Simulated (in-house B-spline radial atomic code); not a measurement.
**Lr²⁺: density, ELF and screening along the radius**

How do the shells of Lr²⁺ show in real space, and how much do the settings move them?

Method: several methods, spin-polarised, as named in each step; spherical all-electron atom at the radial basis limit. Code: in-house B-spline radial atomic code version 1.

### 1 Starting point

| Quantity | Value |
| --- | --- |
| element | lawrencium (Z = 103) |
| charge | +2 |
| electrons | 101 |
| configuration | [Rn] 5f14 7s1 |
| nucleus | point (non-relativistic runs) or finite (X2C runs) |

Outer shells as boxes (Hund's rule):

[Rn] 5f14 7s1
```
[Rn] core
5f [↑↓][↑↓][↑↓][↑↓][↑↓][↑↓][↑↓]
7s [↑ ]
```

Where spins are not typed, each open shell is filled with up spins first.

### 2 LDA (VWN5), X2C

The run's settings:

```ini
Z = 103
electrons = 101.0
configuration = [Rn] 5f14 7s1
hamiltonian = x2c
method = lda,vwn
spin_polarised = True
nucleus = fermi
rms_radius = 5.946506266393366
mass_number = 266
atomic_mass = 266.119874
speed_of_light = 137.035999084
```

Run with:

```sh
$ python run_scf.py task.json out
```

One command runs all members of the session, one after another, from task.json.

Main fields of the result record, rounded:

```text
{
  "status": "converged",
  "scf [iteration, energy, orbital gradient]": [
    [1, -37529.9359483, 2.37],
    [2, -37532.4435308, 0.303],
    [3, -37533.4848383, 0.0815],
    [4, -37533.6490276, 0.0409],
    [5, -37533.5824322, 0.0524],
    [6, -37533.6636939, 0.0216],
    [7, -37533.6800627, 0.0024],
    [8, -37533.6802669, 9.27e-05],
    [9, -37533.6802671, 3.44e-06],
    [10, -37533.6802671, 1.98e-07]
  ],
  "energy [hartree]": {"total": -37533.6802672, "kinetic": 49440.5687617, "nuclear": -100161.112939, "coulomb": 13770.95495, "xc": -584.091040004},
  "orbitals [hartree, bohr; first row names the columns]": [
    ["name", "occ", "eps", "<r>", "<r^2>", "<1/r>", "r_max"],
    ["1s up", 1.0, -5615.2843, 0.010424, 0.00016126, 183.88, 0.0053664],
    ["1s down", 1.0, -5615.2834, 0.010424, 0.00016126, 183.88, 0.0053664],
    ["2s up", 1.0, -1098.4377, 0.046776, 0.0026724, 44.975, 0.039931],
    ["2s down", 1.0, -1098.4373, 0.046776, 0.0026724, 44.975, 0.039931],
    ["2p up", 3.0, -881.72299, 0.045287, 0.0025394, 29.014, 0.034584],
    ["2p down", 3.0, -881.72274, 0.045287, 0.0025394, 29.014, 0.034584],
    ["3s up", 1.0, -287.44284, 0.12338, 0.017606, 15.46, 0.11502],
    ["3s down", 1.0, -287.44269, 0.12338, 0.017606, 15.46, 0.11502],
    ["3p up", 3.0, -228.53751, 0.12961, 0.019633, 11.319, 0.11976],
    ["3p down", 3.0, -228.53738, 0.12961, 0.019633, 11.319, 0.11976],
    ["3d up", 5.0, -181.57584, 0.12003, 0.016839, 9.978, 0.099009],
    ["3d down", 5.0, -181.5757, 0.12003, 0.016839, 9.978, 0.099009],
    ["4s up", 1.0, -78.244878, 0.26584, 0.079997, 6.4456, 0.25516],
    ["4s down", 1.0, -78.244604, 0.26584, 0.079997, 6.4456, 0.25516],
    ["4p up", 3.0, -58.969828, 0.28988, 0.095608, 5.0334, 0.27664],
    ["4p down", 3.0, -58.969518, 0.28988, 0.095608, 5.0334, 0.27664],
    ["4d up", 5.0, -41.330893, 0.30144, 0.10453, 4.4203, 0.28079],
    ["4d down", 5.0, -41.330562, 0.30144, 0.10453, 4.4203, 0.28079],
    ["5s up", 1.0, -18.776933, 0.53583, 0.32142, 2.8872, 0.51546],
    ["5s down", 1.0, -18.776605, 0.53582, 0.32142, 2.8872, 0.51546],
    ["5p up", 3.0, -12.467093, 0.60696, 0.41402, 2.3109, 0.57635],
    ["5p down", 3.0, -12.466704, 0.60695, 0.414, 2.311, 0.57635],
    ["4f up", 7.0, -24.513866, 0.29012, 0.097528, 4.0559, 0.23854],
    ["4f down", 7.0, -24.513584, 0.29012, 0.097527, 4.0559, 0.23854],
    ["5d up", 5.0, -6.3843373, 0.703, 0.56166, 1.91, 0.64431],
    ["5d down", 5.0, -6.3837083, 0.70297, 0.56161, 1.9101, 0.64429],
    ["6s up", 1.0, -3.1932484, 1.1759, 1.5461, 1.1759, 1.0739],
    ["6s down", 1.0, -3.1909996, 1.1749, 1.5432, 1.1767, 1.0738],
    ["6p up", 3.0, -1.7307002, 1.4894, 2.5003, 0.87451, 1.3074],
    ["6p down", 3.0, -1.7242762, 1.4831, 2.4769, 0.87786, 1.3061],
    ["5f up", 7.0, -1.0394897, 0.99086, 1.1954, 1.3463, 0.7647],
    ["5f down", 7.0, -1.0373094, 0.98772, 1.185, 1.3487, 0.76451],
    ["7s up", 1.0, -0.69374811, 2.9699, 9.8154, 0.42669, 2.6686]
  ],
  "sum_r [bohr^k]": {"-1": 1040.127, "1": 51.78951, "2": 56.72877},
  "radius_at_0.001 [bohr]": 4.012,
  "radius_enclosing_fraction [bohr]": {"0.5": 0.3164, "0.9": 1.2, "0.99": 2.538},
  "slater [hartree]": {
    "F0(5f up,5f up)": 0.92115,
    "F2(5f up,5f up)": 0.45484,
    "F4(5f up,5f up)": 0.29705,
    "F6(5f up,5f up)": 0.21826,
    "F0(5f up,5f down)": 0.9223,
    "F2(5f up,5f down)": 0.45564,
    "F4(5f up,5f down)": 0.29763,
    "F6(5f up,5f down)": 0.2187,
    "F0(5f up,7s up)": 0.38252,
    "G3(5f up,7s up)": 0.020946,
    "F0(5f down,5f down)": 0.92345,
    "F2(5f down,5f down)": 0.45644,
    "F4(5f down,5f down)": 0.2982,
    "F6(5f down,5f down)": 0.21914,
    "F0(5f down,7s up)": 0.38262,
    "F0(7s up,7s up)": 0.30314
  }
}
```

Run time: 0.25 s. Hardware: 1 thread, shared host.

radius_at_0.001 is where the density falls to 0.001 electrons per bohr³.

The record's radial tables, every 2nd point:

```csv
r (bohr),4πr²n (1/bohr),ELF,screened charge r·V (e),reduced gradient s,4πr²(n↑−n↓)
0.00313,153.2,0.9964,100.1,0.7601,0.004940
0.00497,172.1,0.9805,98.58,0.7664,0.004306
0.00791,160.8,0.8409,96.44,0.8128,0.001779
0.0126,135.0,0.3793,93.38,0.6989,-0.0005020
0.0200,153.9,0.4212,89.03,0.3242,0.002517
0.0317,207.8,0.7439,83.00,0.3482,0.006210
0.0504,178.9,0.4850,75.09,0.4808,-0.00010
0.0802,184.4,0.5007,65.00,0.1936,0.009104
0.127,180.8,0.6104,53.17,0.4116,-0.003618
0.203,142.7,0.4678,40.07,0.1585,0.01381
0.322,113.4,0.6070,27.57,0.4760,0.004732
0.512,57.22,0.4694,17.13,0.2302,0.007426
0.813,39.89,0.5342,8.789,0.4431,0.06134
1.29,16.14,0.5089,4.148,0.5887,-0.009143
2.05,3.509,0.2764,2.451,1.212,0.3221
3.26,0.5088,0.2169,2.063,1.899,0.3843
5.19,0.03791,0.7786,2.002,6.502,0.03738
8.25,0.0001691,0.5926,2.000,59.85,0.0001690
```

### 3 PBE, X2C

Settings: those of step 2 with these lines changed.

```diff
@@ -4,3 +4,3 @@
 hamiltonian = x2c
-method = lda,vwn
+method = pbe,pbe
 spin_polarised = True
```

From the record:

```text
{
  "status": "converged",
  "scf [iteration, energy, orbital gradient]": [
    [1, -37551.5579077, 2.31],
    [2, -37554.0579748, 0.296],
    [3, -37555.0543642, 0.0798],
    [4, -37555.2051459, 0.0392],
    [5, -37555.1492928, 0.0482],
    [6, -37555.2169518, 0.0208],
    [7, -37555.2321637, 0.00228],
    [8, -37555.2323497, 7.25e-05],
    [9, -37555.2323499, 3.19e-06],
    [10, -37555.2323499, 2.08e-07]
  ],
  "energy [hartree]": {"total": -37555.2323499, "kinetic": 49504.6109115, "nuclear": -100226.860929, "coulomb": 13772.8944169, "xc": -605.876749446},
  "orbitals [hartree, bohr; first row names the columns]": [
    ["name", "occ", "eps", "<r>"],
    ["1s up", 1.0, -5620.4558, 0.010413],
    ["1s down", 1.0, -5620.455, 0.010413],
    ["2s up", 1.0, -1099.403, 0.046738],
    ["2s down", 1.0, -1099.4027, 0.046738],
    ["2p up", 3.0, -881.88449, 0.045277],
    ["2p down", 3.0, -881.88427, 0.045277],
    ["3s up", 1.0, -287.70197, 0.12329],
    ["3s down", 1.0, -287.70186, 0.12329],
    ["3p up", 3.0, -228.57684, 0.12957],
    ["3p down", 3.0, -228.57676, 0.12957],
    ["3d up", 5.0, -181.56059, 0.12002],
    ["3d down", 5.0, -181.56048, 0.12002],
    ["4s up", 1.0, -78.34504, 0.26563],
    ["4s down", 1.0, -78.344777, 0.26563],
    ["4p up", 3.0, -59.002644, 0.28966],
    ["4p down", 3.0, -59.00233, 0.28966],
    ["4d up", 5.0, -41.328203, 0.30126],
    ["4d down", 5.0, -41.327854, 0.30126],
    ["5s up", 1.0, -18.767864, 0.53618],
    ["5s down", 1.0, -18.767655, 0.53618],
    ["5p up", 3.0, -12.464365, 0.60725],
    ["5p down", 3.0, -12.464164, 0.60724],
    ["4f up", 7.0, -24.491707, 0.29005],
    ["4f down", 7.0, -24.491425, 0.29004],
    ["5d up", 5.0, -6.3809307, 0.70307],
    ["5d down", 5.0, -6.3804381, 0.70303],
    ["6s up", 1.0, -3.1790971, 1.1762],
    ["6s down", 1.0, -3.1764708, 1.1751],
    ["6p up", 3.0, -1.7174667, 1.4891],
    ["6p down", 3.0, -1.7098784, 1.4825],
    ["5f up", 7.0, -1.0300136, 0.99005],
    ["5f down", 7.0, -1.0276325, 0.98664],
    ["7s up", 1.0, -0.68105885, 2.9964]
  ],
  "sum_r [bohr^k]": {"-1": 1040.96, "1": 51.79829, "2": 56.86781}
}
```

Run time: 0.26 s. Hardware: 1 thread, shared host.

The record's radial tables, every 4th point:

```
r (bohr)  4πr²n (1/bohr)     ELF  screened charge r·V (e)  reduced gradient s  4πr²(n↑−n↓)
 0.00314           153.7  0.9964                    100.0              0.7603     0.004821
 0.00793           160.6  0.8387                    96.43              0.8136     0.001687
  0.0200           153.9  0.4215                    89.02              0.3237     0.002344
  0.0507           178.1  0.4780                    74.98              0.4800   -0.0001919
   0.128           179.2  0.6020                    52.96              0.4158    -0.004584
   0.324           111.9  0.5998                    27.42              0.4822     0.005351
   0.819           39.41  0.5302                    8.682              0.4465      0.05916
    2.07           3.343  0.2661                    2.439               1.238       0.3326
    5.23         0.03923  0.8199                    2.002               6.227      0.03878
```

### 4 Hartree-Fock, X2C

Settings: those of step 3 with these lines changed.

```diff
@@ -4,3 +4,3 @@
 hamiltonian = x2c
-method = pbe,pbe
+method = hf
 spin_polarised = True
```

From the record:

```text
{
  "status": "converged",
  "scf [iteration, energy, orbital gradient]": [
    [1, -37539.2064799, 2.3],
    [2, -37542.3388752, 0.23],
    [3, -37542.8861388, 0.0743],
    [4, -37542.9053916, 0.031],
    [5, -37542.9077209, 0.0063],
    [6, -37542.9079447, 0.001],
    [7, -37542.9079512, 0.000295],
    [8, -37542.9079535, 3.62e-05],
    [9, -37542.9079536, 8.02e-06],
    [10, -37542.9079536, 4.17e-07]
  ],
  "energy [hartree]": {"total": -37542.9079536, "kinetic": 49462.0238974, "nuclear": -100189.043024, "coulomb": 13777.8245331, "exact_exchange": -593.713360456},
  "orbitals [hartree, bohr; first row names the columns]": [
    ["name", "occ", "eps", "<r>"],
    ["1s up", 1.0, -5660.0318, 0.010408],
    ["1s down", 1.0, -5660.0298, 0.010408],
    ["2s up", 1.0, -1114.593, 0.046709],
    ["2s down", 1.0, -1114.5915, 0.04671],
    ["2p up", 3.0, -894.20259, 0.045281],
    ["2p down", 3.0, -894.20234, 0.045281],
    ["3s up", 1.0, -295.25801, 0.12316],
    ["3s down", 1.0, -295.25656, 0.12316],
    ["3p up", 3.0, -234.82024, 0.12948],
    ["3p down", 3.0, -234.81997, 0.12948],
    ["3d up", 5.0, -186.55041, 0.12011],
    ["3d down", 5.0, -186.5503, 0.12011],
    ["4s up", 1.0, -82.294291, 0.26548],
    ["4s down", 1.0, -82.292162, 0.26549],
    ["4p up", 3.0, -62.31788, 0.28885],
    ["4p down", 3.0, -62.317229, 0.28885],
    ["4d up", 5.0, -43.842245, 0.30035],
    ["4d down", 5.0, -43.841777, 0.30035],
    ["5s up", 1.0, -20.392657, 0.54016],
    ["5s down", 1.0, -20.38901, 0.54023],
    ["5p up", 3.0, -13.842062, 0.61005],
    ["5p down", 3.0, -13.840908, 0.60997],
    ["4f up", 7.0, -26.173288, 0.28928],
    ["4f down", 7.0, -26.173088, 0.28928],
    ["5d up", 5.0, -7.3079665, 0.70715],
    ["5d down", 5.0, -7.3067713, 0.70711],
    ["6s up", 1.0, -3.6731799, 1.1907],
    ["6s down", 1.0, -3.6623711, 1.1932],
    ["6p up", 3.0, -1.9868413, 1.492],
    ["6p down", 3.0, -1.9786568, 1.4786],
    ["5f up", 7.0, -1.3695958, 0.9735],
    ["5f down", 7.0, -1.368486, 0.97211],
    ["7s up", 1.0, -0.75758972, 3.1228]
  ],
  "sum_r [bohr^k]": {"-1": 1040.433, "1": 51.77715, "2": 57.207}
}
```

It took 0.36 s on 1 thread, shared host.

The record's radial tables, every 4th point:

```csv
r (bohr),4πr²n (1/bohr),ELF,screened charge r·V (e),reduced gradient s,4πr²(n↑−n↓)
0.00317,154.2,0.9963,100.0,0.7588,0.004692
0.00804,160.0,0.8295,96.35,0.8145,0.001339
0.0204,156.2,0.4375,88.80,0.3145,0.001494
0.0518,175.6,0.4545,74.56,0.4751,-0.0004394
0.131,174.4,0.5756,52.33,0.4260,-0.002501
0.333,105.1,0.5651,26.75,0.5063,0.009028
0.845,37.59,0.5166,8.210,0.4553,0.07600
2.14,2.776,0.2322,2.402,1.348,0.3147
5.44,0.03726,0.9631,2.002,6.321,0.03713
```

### 5 B97-1, X2C

Settings: those of step 4 with these lines changed.

```diff
@@ -4,3 +4,3 @@
 hamiltonian = x2c
-method = hf
+method = b97_1
 spin_polarised = True
```

From the record:

```text
{
  "status": "converged",
  "scf [iteration, energy, orbital gradient]": [
    [1, -37550.3454211, 2.31],
    [2, -37553.0399585, 0.28],
    [3, -37553.923613, 0.0785],
    [4, -37554.0143072, 0.037],
    [5, -37554.0037637, 0.0231],
    [6, -37554.0154398, 0.0156],
    [7, -37554.023823, 0.00179],
    [8, -37554.0239303, 2.94e-05],
    [9, -37554.0239303, 4.22e-06],
    [10, -37554.0239303, 2.41e-07]
  ],
  "energy [hartree]": {"total": -37554.0239303, "kinetic": 49496.2474057, "nuclear": -100220.307456, "coulomb": 13774.7228207, "exact_exchange": -124.633919722, "xc": -480.052781483},
  "orbitals [hartree, bohr; first row names the columns]": [
    ["name", "occ", "eps", "<r>"],
    ["1s up", 1.0, -5628.3254, 0.010412],
    ["1s down", 1.0, -5628.3243, 0.010412],
    ["2s up", 1.0, -1102.5955, 0.046734],
    ["2s down", 1.0, -1102.5949, 0.046734],
    ["2p up", 3.0, -884.45826, 0.045281],
    ["2p down", 3.0, -884.45796, 0.045281],
    ["3s up", 1.0, -289.29644, 0.12327],
    ["3s down", 1.0, -289.29589, 0.12327],
    ["3p up", 3.0, -229.89862, 0.12957],
    ["3p down", 3.0, -229.89833, 0.12957],
    ["3d up", 5.0, -182.63924, 0.12004],
    ["3d down", 5.0, -182.63901, 0.12004],
    ["4s up", 1.0, -79.15878, 0.26563],
    ["4s down", 1.0, -79.157995, 0.26563],
    ["4p up", 3.0, -59.685354, 0.28958],
    ["4p down", 3.0, -59.68486, 0.28958],
    ["4d up", 5.0, -41.858784, 0.30114],
    ["4d down", 5.0, -41.85833, 0.30114],
    ["5s up", 1.0, -19.123385, 0.53672],
    ["5s down", 1.0, -19.121919, 0.53674],
    ["5p up", 3.0, -12.755167, 0.60773],
    ["5p down", 3.0, -12.75416, 0.6077],
    ["4f up", 7.0, -24.859167, 0.28989],
    ["4f down", 7.0, -24.858797, 0.28988],
    ["5d up", 5.0, -6.5773564, 0.70408],
    ["5d down", 5.0, -6.5761462, 0.70404],
    ["6s up", 1.0, -3.2974675, 1.1779],
    ["6s down", 1.0, -3.2930675, 1.1783],
    ["6p up", 3.0, -1.7817448, 1.4856],
    ["6p down", 3.0, -1.7769542, 1.4824],
    ["5f up", 7.0, -1.1069285, 0.9852],
    ["5f down", 7.0, -1.1052223, 0.98442],
    ["7s up", 1.0, -0.68962908, 3.0128]
  ],
  "sum_r [bohr^k]": {"-1": 1040.873, "1": 51.7696, "2": 56.82916}
}
```

Run time: 0.39 s. Hardware: 1 thread, shared host.

The record's radial tables, every 4th point:

```
r (bohr)  4πr²n (1/bohr)     ELF  screened charge r·V (e)  reduced gradient s  4πr²(n↑−n↓)
 0.00314           153.7  0.9964                    100.0              0.7601     0.004934
 0.00794           160.6  0.8380                    96.42              0.8137     0.001806
  0.0201           154.5  0.4255                    88.97              0.3213     0.002894
  0.0508           177.9  0.4759                    74.94              0.4797   -0.0002007
   0.129           177.6  0.5932                    52.74              0.4191    -0.001128
   0.325           111.1  0.5962                    27.34              0.4847     0.006058
   0.822           39.24  0.5289                    8.617              0.4463      0.08247
    2.08           3.239  0.2599                    2.430               1.257       0.3206
    5.26         0.03936  0.8901                    2.002               6.061      0.03912
```

### 6 PBE0, X2C

Settings: those of step 5 with these lines changed.

```diff
@@ -4,3 +4,3 @@
 hamiltonian = x2c
-method = b97_1
+method = pbe0
 spin_polarised = True
```

From the record:

```text
{
  "status": "converged",
  "scf [iteration, energy, orbital gradient]": [
    [1, -37550.1130277, 2.31],
    [2, -37552.8358424, 0.276],
    [3, -37553.6895718, 0.0778],
    [4, -37553.7697553, 0.0362],
    [5, -37553.7632384, 0.019],
    [6, -37553.7706089, 0.0139],
    [7, -37553.7773574, 0.00169],
    [8, -37553.7774525, 2.52e-05],
    [9, -37553.7774525, 3.73e-06],
    [10, -37553.7774525, 8.05e-08]
  ],
  "energy [hartree]": {"total": -37553.7774525, "kinetic": 49494.0268248, "nuclear": -100218.42332, "coulomb": 13775.0805324, "exact_exchange": -148.383671052, "xc": -456.077819252},
  "orbitals [hartree, bohr; first row names the columns]": [
    ["name", "occ", "eps", "<r>"],
    ["1s up", 1.0, -5630.3431, 0.010412],
    ["1s down", 1.0, -5630.342, 0.010412],
    ["2s up", 1.0, -1103.2047, 0.046731],
    ["2s down", 1.0, -1103.2041, 0.046731],
    ["2p up", 3.0, -884.96833, 0.045278],
    ["2p down", 3.0, -884.96808, 0.045278],
    ["3s up", 1.0, -289.60165, 0.12325],
    ["3s down", 1.0, -289.60118, 0.12325],
    ["3p up", 3.0, -230.14776, 0.12955],
    ["3p down", 3.0, -230.14761, 0.12955],
    ["3d up", 5.0, -182.81794, 0.12004],
    ["3d down", 5.0, -182.81784, 0.12004],
    ["4s up", 1.0, -79.345764, 0.26559],
    ["4s down", 1.0, -79.344985, 0.26559],
    ["4p up", 3.0, -59.843939, 0.28945],
    ["4p down", 3.0, -59.843501, 0.28945],
    ["4d up", 5.0, -41.968745, 0.30103],
    ["4d down", 5.0, -41.968351, 0.30102],
    ["5s up", 1.0, -19.186319, 0.5372],
    ["5s down", 1.0, -19.185169, 0.53722],
    ["5p up", 3.0, -12.820806, 0.60797],
    ["5p down", 3.0, -12.820318, 0.60794],
    ["4f up", 7.0, -24.923602, 0.28985],
    ["4f down", 7.0, -24.923353, 0.28985],
    ["5d up", 5.0, -6.6241637, 0.70414],
    ["5d down", 5.0, -6.623534, 0.7041],
    ["6s up", 1.0, -3.3154535, 1.1798],
    ["6s down", 1.0, -3.3104341, 1.1797],
    ["6p up", 3.0, -1.7962606, 1.4886],
    ["6p down", 3.0, -1.7881433, 1.4804],
    ["5f up", 7.0, -1.1251839, 0.98498],
    ["5f down", 7.0, -1.1232846, 0.98229],
    ["7s up", 1.0, -0.70502516, 3.0166]
  ],
  "sum_r [bohr^k]": {"-1": 1040.838, "1": 51.76368, "2": 56.80797}
}
```

It took 0.39 s on 1 thread, shared host.

The record's radial tables, every 4th point:

```
r (bohr)  4πr²n (1/bohr)     ELF  screened charge r·V (e)  reduced gradient s  4πr²(n↑−n↓)
 0.00314           153.7  0.9964                    100.0              0.7600     0.004864
 0.00795           160.5  0.8371                    96.42              0.8138     0.001635
  0.0201           154.5  0.4255                    88.97              0.3213     0.002183
  0.0508           177.8  0.4758                    74.94              0.4798   -0.0002451
   0.129           177.6  0.5934                    52.74              0.4193    -0.003976
   0.325           111.2  0.5965                    27.34              0.4854     0.005857
   0.823           39.17  0.5284                    8.597              0.4476      0.06550
    2.08           3.238  0.2606                    2.431               1.261       0.3269
    5.26         0.03891  0.8738                    2.002               6.246      0.03858
```

### 7 Results

| run | total energy (hartree) | highest level (eV) | radius holding 50 / 90 / 99 % (bohr) | radius at n = 0.001 (bohr) | ELF minima on the full grid (bohr) |
| --- | --- | --- | --- | --- | --- |
| LDA (VWN5), X2C | -37533.6803 | -18.878 | 0.316 / 1.20 / 2.54 | 4.01 | 0.016, 0.064, 0.16, 0.41, 1.0, 2.6 |
| PBE, X2C | -37555.2323 | -18.533 | 0.316 / 1.20 / 2.54 | 4.02 | 0.016, 0.064, 0.16, 0.41, 1.0, 2.6 |
| Hartree-Fock, X2C | -37542.9080 | -20.615 | 0.316 / 1.19 / 2.55 | 4.10 | 0.016, 0.065, 0.17, 0.42, 1.1, 2.7 |
| B97-1, X2C | -37554.0239 | -18.766 | 0.316 / 1.20 / 2.54 | 4.02 | 0.016, 0.064, 0.16, 0.41, 1.0, 2.6 |
| PBE0, X2C | -37553.7775 | -19.185 | 0.316 / 1.20 / 2.54 | 4.03 | 0.016, 0.064, 0.16, 0.41, 1.0, 2.6 |

In the first run ELF has 6 minima on the grid, which mark the borders between shells. On the record's full grid the screened charge (r times the electrostatic potential) falls from 102.8 near the nucleus to 2.00 at 10 bohr; far out it tends to the net charge, 2. The grid is coarse (about 26 % a step), so the places of minima are rough. For X2C runs ELF uses the non-relativistic kinetic energy density, and the fields carry no picture-change correction.
